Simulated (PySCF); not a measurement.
**CHBFO+ (SMILES [O+]#CBF) at PBE/aug-cc-pVDZ**

What is the vertical singlet–triplet gap of CHBFO+ at PBE/aug-cc-pVDZ? The job is set up through a Python script.

The calculation is run with PySCF 2.14.0.

### 1 The system as given

The species is CHBFO+ (5 atoms), meant as a singlet with charge +1. As SMILES, `[O+]#CBF`. Geometry: relaxed at GFN2-xTB.

Bond lengths: O1–C2 1.103 Å, C2–B3 1.597 Å, B3–F4 1.267 Å, B3–H5 1.177 Å. Angles: O1–C2–B3 170.6°, C2–B3–F4 119.5°, C2–B3–H5 115.9°, F4–B3–H5 124.6°.

### 2 The energy at PBE/aug-cc-pVDZ

File mol.xyz:

```xyz
5

O      0.493970    -1.218080     1.588380
C      0.146750    -0.620160     0.729320
B     -0.132910     0.380610    -0.483230
F     -1.214410     0.281190    -1.136490
H      0.706590     1.176430    -0.697970
```

File job.py:

```python
from pyscf import gto, dft

mol = gto.M(
    atom='mol.xyz',
    charge=1,
    verbose=4,
    max_memory=1860,
    basis='aug-cc-pvdz',
)

mf = dft.RKS(mol, xc='pbe')
mf.conv_tol = 1e-10
mf.grids.level = 2
mf.kernel()
if not mf.converged:
    mf = mf.newton().run(mf.mo_coeff, mf.mo_occ)

energy = mf.e_tot
print('E = %.10f Eh' % energy)
```

Command:

```sh
$ OMP_NUM_THREADS=1 python job.py
```

The log of the run:

```text
PySCF version 2.14.0

[... 76 lines left out ...]
converged SCF energy = -238.084459060117
E = -238.0844590601 Eh
```

Wall time 5.1 s (1 thread of Arm Neoverse V1, shared host); peak memory 0.4 GiB.

### 3 The triplet, same level

File calc.py:

```python
from pyscf import gto, dft

mol = gto.M(
    atom='''
O    0.493970  -1.218080   1.588380
C    0.146750  -0.620160   0.729320
B   -0.132910   0.380610  -0.483230
F   -1.214410   0.281190  -1.136490
H    0.706590   1.176430  -0.697970
''',
    basis='aug-cc-pvdz',
    spin=2,
    max_memory=1860,
    charge=1,
    verbose=3,
)

ks = dft.UKS(mol, xc='pbe')
ks.conv_tol = 1e-10
ks.grids.level = 2
ks.kernel()
if not ks.converged:
    ks = ks.newton().run(ks.mo_coeff, ks.mo_occ)

energy = ks.e_tot
print('E(%s) = %.9f' % ('PBE', energy))
```

Command:

```sh
$ OMP_NUM_THREADS=1 python calc.py
```

The log of the run:

```text
WARN: HOMO -0.17005121481555 >= LUMO -0.381580534152444

WARN: HOMO -0.453975078392954 >= LUMO -0.564255367613407

WARN: HOMO -0.451886338139763 >= LUMO -0.581516243645775

WARN: HOMO -0.440972579994966 >= LUMO -0.612775297376781

WARN: HOMO -0.433482821880333 >= LUMO -0.614431274857286

WARN: HOMO -0.435754616967737 >= LUMO -0.610109738876268

WARN: HOMO -0.437219526839591 >= LUMO -0.610893594141364

WARN: HOMO -0.436658392474665 >= LUMO -0.61026313032444

WARN: HOMO -0.436809263919124 >= LUMO -0.610392772789745

WARN: HOMO -0.436778106314422 >= LUMO -0.610374583845713

WARN: HOMO -0.436778780452382 >= LUMO -0.610367919205448

WARN: HOMO -0.436779407400583 >= LUMO -0.610365366830971

WARN: HOMO -0.436778786449585 >= LUMO -0.610366414353747

WARN: HOMO -0.436778731001155 >= LUMO -0.610366367399928

WARN: HOMO -0.436778862347757 >= LUMO -0.610366281102872

converged SCF energy = -237.916457271953  <S^2> = 2.0025346  2S+1 = 3.0016892
E(PBE) = -237.916457272
```

Run time: 9.9 s. Hardware: 1 thread of Arm Neoverse V1, shared host; peak memory 0.41 GiB.

### 4 Outcome

Level: PBE/aug-cc-pVDZ.

```
                                        quantity          value
                           singlet: total energy  -238.08446 Eh
                            singlet: HOMO energy      -15.92 eV
                            singlet: LUMO energy      -11.77 eV
                          singlet: HOMO–LUMO gap        4.15 eV
                           triplet: total energy  -237.91646 Eh
     triplet: HOMO energy (highest over α and β)      -11.89 eV
                                   triplet: ⟨S²⟩          2.003
vertical energy of the triplet above the singlet       4.572 eV
```

In words: At this shape the triplet lies 4.57 eV (441 kJ/mol) above the singlet. Mulliken charges (singlet) run from -0.14 on F4 to +0.58 on H5; in a basis this large or diffuse they mean little. Mulliken charges (triplet) run from +0.00 on F4 to +0.65 on H5; in a basis this large or diffuse they mean little.
